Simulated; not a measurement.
**GeH6OSi: a barrier at many levels of theory**

Aim: the barrier and energy of one elementary step (H2–H6 formed, Ge1–H6 broken, H2–O3 broken) from LDA up to coupled cluster, on fixed structures, to see where each rung fails.

The runs use an electronic-structure code, Gaussian basis; single points in def2-TZVPP on PBE0-D4/def2-TZVP structures.

Levels: SPW92, PBE-D4, BLYP-D4, r2SCAN-D4, B97M-V, PBE0-D4, B3LYP-D4, r2SCAN0-D4, BHLYP-D4, CAM-B3LYP-D4, wB97X-V, wB97M-V, B2PLYP, PBE-QIDH, RPA on PBE, Hartree-Fock, MP2, CCSD, CCSD(T). The reference is CCSD(T) at the basis limit, from triple and quadruple zeta. Zero-point energies come from PBE0-D4 vibrations.

Cores are frozen in the correlated methods. Filled d shells of the heavier atoms are correlated. B3LYP uses VWN-RPA correlation. B2PLYP carries no dispersion term here.

12 further runs of the same task are left out: 12 set aside as unsound or not needed.

### Step 1. The three structures

Charge 0, multiplicity 1. The folders r, ts and p hold the start, the saddle and the end; their coordinates stand in the first inputs.

| pair | r (Å) | ts (Å) | p (Å) |
| --- | --- | --- | --- |
| H2–H6 | 2.627 | 0.984 | 0.756 |
| Ge1–H6 | 1.598 | 1.806 | 2.471 |
| H2–O3 | 0.960 | 1.304 | 3.094 |

### Step 2. wB97M-V/def2-TZVPP

Input file r/in.yaml:

```yaml
crystal:
  periodic: [false, false, false]
  atoms:
    - {symbol: Ge, position_ang: [-0.225397, -1.899146, 0.537228]}
    - {symbol: H, position_ang: [-1.186234, 0.634393, 0.446108]}
    - {symbol: O, position_ang: [-0.572177, 0.177120, -0.133683]}
    - {symbol: Si, position_ang: [0.803181, 0.991839, -0.665349]}
    - {symbol: H, position_ang: [-1.765432, -2.181897, 0.253980]}
    - {symbol: H, position_ang: [-0.531529, -1.369911, 2.013830]}
    - {symbol: H, position_ang: [1.229238, 0.298742, -1.895655]}
    - {symbol: H, position_ang: [1.854541, 0.955800, 0.376330]}
    - {symbol: H, position_ang: [0.393710, 2.393060, -0.932890]}
basis:
  gaussian: {orbitals: def2-TZVPP}
hamiltonian: {xc: {name: wB97M-V}}
```

Input file ts/in.yaml:

```yaml
crystal:
  periodic: [false, false, false]
  atoms:
    - {symbol: Ge, position_ang: [-0.344769, -1.870933, 0.373069]}
    - {symbol: H, position_ang: [-0.697130, -0.206430, 1.118839]}
    - {symbol: O, position_ang: [-0.471351, 0.088420, -0.131045]}
    - {symbol: Si, position_ang: [0.763953, 1.017587, -0.702867]}
    - {symbol: H, position_ang: [-1.911168, -2.033331, 0.152121]}
    - {symbol: H, position_ang: [-0.750828, -0.883743, 1.829980]}
    - {symbol: H, position_ang: [1.400882, 0.320576, -1.852756]}
    - {symbol: H, position_ang: [1.791670, 1.240970, 0.351328]}
    - {symbol: H, position_ang: [0.218641, 2.326884, -1.138769]}
basis:
  gaussian: {orbitals: def2-TZVPP}
hamiltonian: {xc: {name: wB97M-V}}
```

Input file p/in.yaml:

```yaml
crystal:
  periodic: [false, false, false]
  atoms:
    - {symbol: Ge, position_ang: [-0.048919, -1.631463, 0.502404]}
    - {symbol: H, position_ang: [-1.817633, -0.593524, 1.926427]}
    - {symbol: O, position_ang: [-0.107625, -0.238597, -0.627571]}
    - {symbol: Si, position_ang: [0.936697, 0.973691, -0.984743]}
    - {symbol: H, position_ang: [-1.531629, -2.127598, 0.143179]}
    - {symbol: H, position_ang: [-1.200337, -0.437388, 2.333873]}
    - {symbol: H, position_ang: [1.184181, 0.995312, -2.449227]}
    - {symbol: H, position_ang: [2.234470, 0.784737, -0.275457]}
    - {symbol: H, position_ang: [0.350696, 2.274831, -0.568985]}
basis:
  gaussian: {orbitals: def2-TZVPP}
hamiltonian: {xc: {name: wB97M-V}}
```

The command line of these runs was not kept.

After this run come: CCSD(T)/def2-TZVPP; MP2/def2-QZVPP; Vibrations of the start structure; Vibrations of the end structure.

What does the calculation give? Wanted: barrier, CCSD(T)/CBS; reverse barrier, CCSD(T)/CBS; step energy, CCSD(T)/CBS; barrier with zero-point energy; step energy with zero-point energy; imaginary mode at the saddle; largest T1 diagnostic.

As calculated:

| quantity | value |
| --- | --- |
| barrier, CCSD(T)/CBS | 0.902 eV |
| reverse barrier, CCSD(T)/CBS | 1.159 eV |
| step energy, CCSD(T)/CBS | -0.257 eV |
| barrier with zero-point energy | 0.798 eV |
| step energy with zero-point energy | -0.387 eV |
| imaginary mode at the saddle | 1274i cm⁻¹ |
| largest T1 diagnostic | 0.013 |

The functionals run from PBE-QIDH, off by +0.002 eV, to SPW92, off by -0.374 eV, against CCSD(T)/CBS. By rung, the mean size of the error is: LDA 0.374, GGA 0.228, meta-GGA 0.089, hybrid 0.077, range-separated hybrid 0.016, double hybrid 0.022 eV. PBE-D4 gives a barrier 0.261 eV too low, outside chemical accuracy (1 kcal/mol, 0.043 eV). Every functional without exact exchange puts the barrier too low, the usual mark of self-interaction error, which favours the spread-out density of a saddle. The barrier rises with the share of exact exchange, from BLYP-D4 through B3LYP-D4 to BHLYP-D4 (-0.196, -0.060, +0.144 eV). Hartree-Fock, with no correlation, is off by +0.517 eV. Zero-point motion lowers the barrier by 0.104 eV.

Cost: 98 of the runs behind this (inputs of 2 to 9 atoms) took 0.1 to 83 s of wall time each (median 2.8 s), on 4 threads (processor not recorded). For example: CCSD(T)/def2-QZVPP (2 atoms), 0.2 s; BHLYP-D4/def2-TZVPP (5 runs, 2 to 9 atoms), 0.1 to 2.1 s each; CAM-B3LYP-D4/def2-TZVPP (5 runs, 2 to 9 atoms), 0.15 to 2.8 s each; wB97X-V/def2-TZVPP (5 runs, 2 to 9 atoms), 0.15 to 6.5 s each; MP2/def2-QZVPP (4 runs, 7 to 9 atoms), 15 to 22 s each; PBE0-D4/def2-TZVP vibrational analysis (5 runs, 2 to 9 atoms), 0.2 to 71 s each. The times give a sense of scale, and aren't a controlled comparison. The program was a development build.
